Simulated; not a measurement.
# C6H10O2 (methylacetylacetone) at UB2GP-PLYP-D3(BJ)-ATM/3-21G (damping of pbe0, paw set gaussian, start density atoms)

Aim: the energy difference between two shapes of C6H10O2 (methylacetylacetone) at UB2GP-PLYP-D3(BJ)-ATM/3-21G (damping of pbe0, paw set gaussian, start density atoms), from 2 runs. 

The results are computed with an electronic-structure code.

1 further run of the same task is left out (for a known fault of the program).

## (1) The structure to begin with

C6H10O2 has 18 atoms, charge 0, and is taken as a singlet. SMILES: `CC(=O)C(C)C(C)=O`. The coordinates come from a PBE0-D4/def2-TZVP relaxation. This is one conformer, not always the lowest.

Some bond lengths: C1–C2 1.500 Å, C2–O3 1.206 Å, C2–C4 1.531 Å, C4–C5 1.518 Å, C4–C6 1.531 Å, C6–C7 1.498 Å, C6–O8 1.205 Å, C1–H9 1.093 Å, C1–H10 1.088 Å, C1–H11 1.093 Å, C4–H12 1.093 Å, C5–H13 1.092 Å, C5–H14 1.092 Å, C5–H15 1.090 Å, C7–H16 1.088 Å, C7–H17 1.093 Å. Some angles: C1–C2–O3 122.5°, C1–C2–C4 117.2°, O3–C2–C4 120.2°, C2–C4–C5 114.5°, C2–C4–C6 105.2°, C5–C4–C6 111.7°, C4–C6–C7 115.8°, C4–C6–O8 121.0°, C7–C6–O8 123.2°, C2–C1–H9 110.2°.

## (2) Energy and gradient at UB2GP-PLYP-D3(BJ)-ATM/3-21G (damping of pbe0, paw set gaussian, start density atoms)

Contents of input.yaml:

```yaml
basis:
  gaussian: {orbitals: 3-21G.json}
crystal:
  periodic: [false, false, false]
  atoms:
    - {symbol: C, position_ang: [-2.064270, -0.548380, 0.405820]}
    - {symbol: C, position_ang: [-0.660470, -0.569390, 0.933390]}
    - {symbol: O, position_ang: [-0.283020, -1.383580, 1.738680]}
    - {symbol: C, position_ang: [0.316680, 0.461920, 0.363990]}
    - {symbol: C, position_ang: [-0.301010, 1.815310, 0.062890]}
    - {symbol: C, position_ang: [0.897850, -0.188120, -0.894740]}
    - {symbol: C, position_ang: [2.063670, -1.103420, -0.677690]}
    - {symbol: O, position_ang: [0.414150, 0.017210, -1.979130]}
    - {symbol: H, position_ang: [-2.057240, -0.510230, -0.686790]}
    - {symbol: H, position_ang: [-2.599020, -1.428940, 0.755840]}
    - {symbol: H, position_ang: [-2.580110, 0.351950, 0.750390]}
    - {symbol: H, position_ang: [1.115010, 0.538790, 1.105930]}
    - {symbol: H, position_ang: [0.473010, 2.519890, -0.246760]}
    - {symbol: H, position_ang: [-0.797050, 2.226010, 0.944540]}
    - {symbol: H, position_ang: [-1.021600, 1.745290, -0.751330]}
    - {symbol: H, position_ang: [2.276980, -1.669410, -1.582530]}
    - {symbol: H, position_ang: [1.867290, -1.770710, 0.165460]}
    - {symbol: H, position_ang: [2.939140, -0.504170, -0.407970]}
output: {forces: true}
accuracy: high
hamiltonian: {xc: {name: B2GP-PLYP}, dispersion: {method: d3bjatm, functional: pbe0}}
correlation: {electrons: outside_noble_gas}
magnetization: {spin_polarized: true, initial_magnetization: 0}
```

The basis set 3-21G is read from a file made from the Basis Set Exchange's data (not shown).

The run is started by

```bash
$ dft run input.yaml --threads 4 --pin off --max-ram 12180MiB --events-out events.jsonl --progress --plain --runs-dir runs
```

Log:

```text
Warning: RAYON_NUM_THREADS=4 ignored (pool sized by the plan → 4); use --threads N
Functional definition: B2GP-PLYP
  name "B2GP-PLYP"
  parameter a = 0.65
  parameter c = 0.36
  exchange = (1 - a)*b88_x + a*exact_x
  correlation = (1 - c)*lyp_c + c*(mp2_os + mp2_ss)
2294 factors; integrals over basis functions are off by at most 9.9e-9 eV
mean field evaluation 1: about -10388.0166 eV, gradient 3.8e1 eV
mean field evaluation 2: about -10388.4589 eV, gradient 3.8e1 eV
mean field evaluation 4: about -10394.2072 eV, gradient 5.4e0 eV
mean field evaluation 8: about -10394.3723 eV, gradient 3.8e-1 eV
mean field evaluation 16: about -10394.3737 eV, gradient 8.3e-4 eV
mean field -10394.37365292 eV, -381.9861861853 hartree, gradient 9.2e-8 eV, S^2 0.000000; 0 other end points of the search recorded, 0 dependent functions left out
8 core orbitals not correlated: weight in the atoms' cores, before any rotation towards them, 1.000 or more for the frozen orbitals, at most 0.000 for the correlated occupied ones
reference -10394.37367270 eV, -381.9861869122 hartree; 23, 23 occupied and 61, 61 virtual orbitals, 2294 factors
second order -25.20127763 eV of doubles, -0.00000000 eV of singles
the calculation of the forces begins
Total energy: -10403.83029797 eV, -382.3337114809 hartree
Atom 0 at    -2.064270    -0.548380     0.405820 Å, force    -0.393181     0.336671    -0.440498 eV/Å
Atom 1 at    -0.660470    -0.569390     0.933390 Å, force    -0.629339     1.471405    -1.258369 eV/Å
Atom 2 at    -0.283020    -1.383580     1.738680 Å, force     0.988844    -1.998341     1.884401 eV/Å
Atom 3 at     0.316680     0.461920     0.363990 Å, force     0.396969    -0.053530     0.324231 eV/Å
Atom 4 at    -0.301010     1.815310     0.062890 Å, force    -0.221632     0.355335    -0.124361 eV/Å
Atom 5 at     0.897850    -0.188120    -0.894740 Å, force     0.729162    -0.251906     1.775312 eV/Å
Atom 6 at     2.063670    -1.103420    -0.677690 Å, force     0.389822    -0.249253     0.465238 eV/Å
Atom 7 at     0.414150     0.017210    -1.979130 Å, force    -1.264495     0.567932    -2.573513 eV/Å
Atom 8 at    -2.057240    -0.510230    -0.686790 Å, force     0.031609    -0.055166    -0.011796 eV/Å
Atom 9 at    -2.599020    -1.428940     0.755840 Å, force     0.040317    -0.004588     0.006597 eV/Å
Atom 10 at    -2.580110     0.351950     0.750390 Å, force    -0.036740    -0.022287     0.031599 eV/Å
Atom 11 at     1.115010     0.538790     1.105930 Å, force    -0.020499     0.018516    -0.019221 eV/Å
Atom 12 at     0.473010     2.519890    -0.246760 Å, force     0.024557    -0.000118     0.001479 eV/Å
Atom 13 at    -0.797050     2.226010     0.944540 Å, force    -0.004382    -0.012505     0.001787 eV/Å
Atom 14 at    -1.021600     1.745290    -0.751330 Å, force     0.025754    -0.086229    -0.021597 eV/Å
Atom 15 at     2.276980    -1.669410    -1.582530 Å, force    -0.035318     0.011637     0.007417 eV/Å
Atom 16 at     1.867290    -1.770710     0.165460 Å, force    -0.057853    -0.022050    -0.013648 eV/Å
Atom 17 at     2.939140    -0.504170    -0.407970 Å, force     0.036404    -0.005521    -0.035058 eV/Å
Dipole moment:     0.033485     0.253657     0.086186 e Å
```

Run time: 24 s. Hardware: 4 threads of Arm Neoverse V1, shared host; peak memory 0.89 GiB.

## (3) The distorted shape at the same level

Contents of input.yaml:

```yaml
basis:
  gaussian: {orbitals: 3-21G.json}
crystal:
  periodic: [false, false, false]
  atoms:
    - {symbol: C, position_ang: [-2.052657, -0.538127, 0.423660]}
    - {symbol: C, position_ang: [-0.693081, -0.545600, 0.968326]}
    - {symbol: O, position_ang: [-0.252675, -1.371312, 1.766588]}
    - {symbol: C, position_ang: [0.324485, 0.432443, 0.361733]}
    - {symbol: C, position_ang: [-0.312295, 1.791507, 0.061802]}
    - {symbol: C, position_ang: [0.892802, -0.188159, -0.904289]}
    - {symbol: C, position_ang: [2.036375, -1.115594, -0.696701]}
    - {symbol: O, position_ang: [0.451876, 0.030994, -2.009059]}
    - {symbol: H, position_ang: [-2.043263, -0.497116, -0.704308]}
    - {symbol: H, position_ang: [-2.638403, -1.401541, 0.750149]}
    - {symbol: H, position_ang: [-2.578730, 0.364892, 0.760371]}
    - {symbol: H, position_ang: [1.108872, 0.529025, 1.084614]}
    - {symbol: H, position_ang: [0.459328, 2.535589, -0.242704]}
    - {symbol: H, position_ang: [-0.778384, 2.223125, 0.932374]}
    - {symbol: H, position_ang: [-1.018714, 1.717857, -0.750836]}
    - {symbol: H, position_ang: [2.299667, -1.697775, -1.605691]}
    - {symbol: H, position_ang: [1.864878, -1.770473, 0.199357]}
    - {symbol: H, position_ang: [2.950823, -0.474178, -0.398944]}
output: {forces: true}
accuracy: high
hamiltonian: {xc: {name: B2GP-PLYP}, dispersion: {method: d3bjatm, functional: pbe0}}
correlation: {electrons: outside_noble_gas}
magnetization: {spin_polarized: true, initial_magnetization: 0}
```

The basis set 3-21G is read from a file made from the Basis Set Exchange's data (not shown).

The run is started by

```bash
$ dft run input.yaml --threads 4 --pin off --max-ram 12180MiB --events-out events.jsonl --progress --plain --runs-dir runs
```

Log:

```text
Warning: RAYON_NUM_THREADS=4 ignored (pool sized by the plan → 4); use --threads N
[... 6 set-up lines as earlier in the session ...]
2291 factors; integrals over basis functions are off by at most 1.3e-8 eV
mean field evaluation 1: about -10387.7433 eV, gradient 3.8e1 eV
mean field evaluation 2: about -10388.1848 eV, gradient 3.8e1 eV
mean field evaluation 4: about -10393.9589 eV, gradient 5.4e0 eV
mean field evaluation 8: about -10394.1277 eV, gradient 4.0e-1 eV
mean field evaluation 16: about -10394.1292 eV, gradient 7.7e-4 eV
mean field -10394.12922684 eV, -381.9772036927 hartree, gradient 5.1e-8 eV, S^2 0.000000; 0 other end points of the search recorded, 0 dependent functions left out
8 core orbitals not correlated: weight in the atoms' cores, before any rotation towards them, 1.000 or more for the frozen orbitals, at most 0.000 for the correlated occupied ones
reference -10394.12924671 eV, -381.9772044227 hartree; 23, 23 occupied and 61, 61 virtual orbitals, 2291 factors
second order -25.37729402 eV of doubles, -0.00000000 eV of singles
the calculation of the forces begins
mean field evaluation 32: about -10394.1292 eV, gradient 5.1e-8 eV
Total energy: -10403.64880792 eV, -382.3270418446 hartree
Atom 0 at    -2.052657    -0.538127     0.423660 Å, force    -1.595530     0.452322    -1.308967 eV/Å
Atom 1 at    -0.693081    -0.545600     0.968326 Å, force     1.728250    -0.291905    -0.519984 eV/Å
Atom 2 at    -0.252675    -1.371312     1.766588 Å, force    -0.107617    -0.816572     0.916400 eV/Å
Atom 3 at     0.324485     0.432443     0.361733 Å, force    -0.915639     0.911329    -0.171053 eV/Å
Atom 4 at    -0.312295     1.791507     0.061802 Å, force     1.009510     0.861960    -0.422320 eV/Å
Atom 5 at     0.892802    -0.188159    -0.904289 Å, force     0.621457    -0.749254     1.233901 eV/Å
Atom 6 at     2.036375    -1.115594    -0.696701 Å, force     2.172549    -0.268019     1.429288 eV/Å
Atom 7 at     0.451876     0.030994    -2.009059 Å, force    -1.331250     0.812126    -2.121729 eV/Å
Atom 8 at    -2.043263    -0.497116    -0.704308 Å, force     0.150149    -0.056967     1.070458 eV/Å
Atom 9 at    -2.638403    -1.401541     0.750149 Å, force     0.295270     0.026673     0.022967 eV/Å
Atom 10 at    -2.578730     0.364892     0.760371 Å, force    -0.000164    -0.062801    -0.112301 eV/Å
Atom 11 at     1.108872     0.529025     1.084614 Å, force     0.510460    -0.038740     0.471247 eV/Å
Atom 12 at     0.459328     2.535589    -0.242704 Å, force    -0.328149    -0.600806     0.028742 eV/Å
Atom 13 at    -0.778384     2.223125     0.932374 Å, force    -0.398511    -0.036953     0.439377 eV/Å
Atom 14 at    -1.018714     1.717857    -0.750836 Å, force    -0.238964    -0.080326    -0.226507 eV/Å
Atom 15 at     2.299667    -1.697775    -1.605691 Å, force    -0.371350     0.429032     0.648726 eV/Å
Atom 16 at     1.864878    -1.770473     0.199357 Å, force     0.000609     0.414575    -0.859369 eV/Å
Atom 17 at     2.950823    -0.474178    -0.398944 Å, force    -1.201081    -0.905675    -0.518878 eV/Å
Dipole moment:    -0.034364     0.248663     0.099725 e Å
```

It took 25 s on 4 threads of Arm Neoverse V1, shared host; peak memory 0.89 GiB.

## (4) Summary of results

Level: UB2GP-PLYP-D3(BJ)-ATM/3-21G (damping of pbe0, paw set gaussian, start density atoms), 8 core orbitals frozen.

| quantity | value |
| --- | --- |
| first shape: total energy | -382.33371 Eh |
| first shape: dipole moment (SCF part) | 1.30 D |
| first shape: dispersion energy | -37.07 kJ/mol |
| first shape: largest force on an atom | 2.923 eV/Å |
| distorted shape: total energy | -382.32704 Eh |
| distorted shape: dipole moment (SCF part) | 1.30 D |
| distorted shape: dispersion energy | -37.02 kJ/mol |
| distorted shape: largest force on an atom | 2.633 eV/Å |
| energy change with the atoms displaced | 0.181 eV |

With the atoms displaced the energy rises by 0.18 eV (17.5 kJ/mol). The first shape isn't relaxed at this level, so the change isn't measured from a minimum. The largest force (first shape) is 2.92 eV/Å: the shape isn't a stationary point for this species at this level.
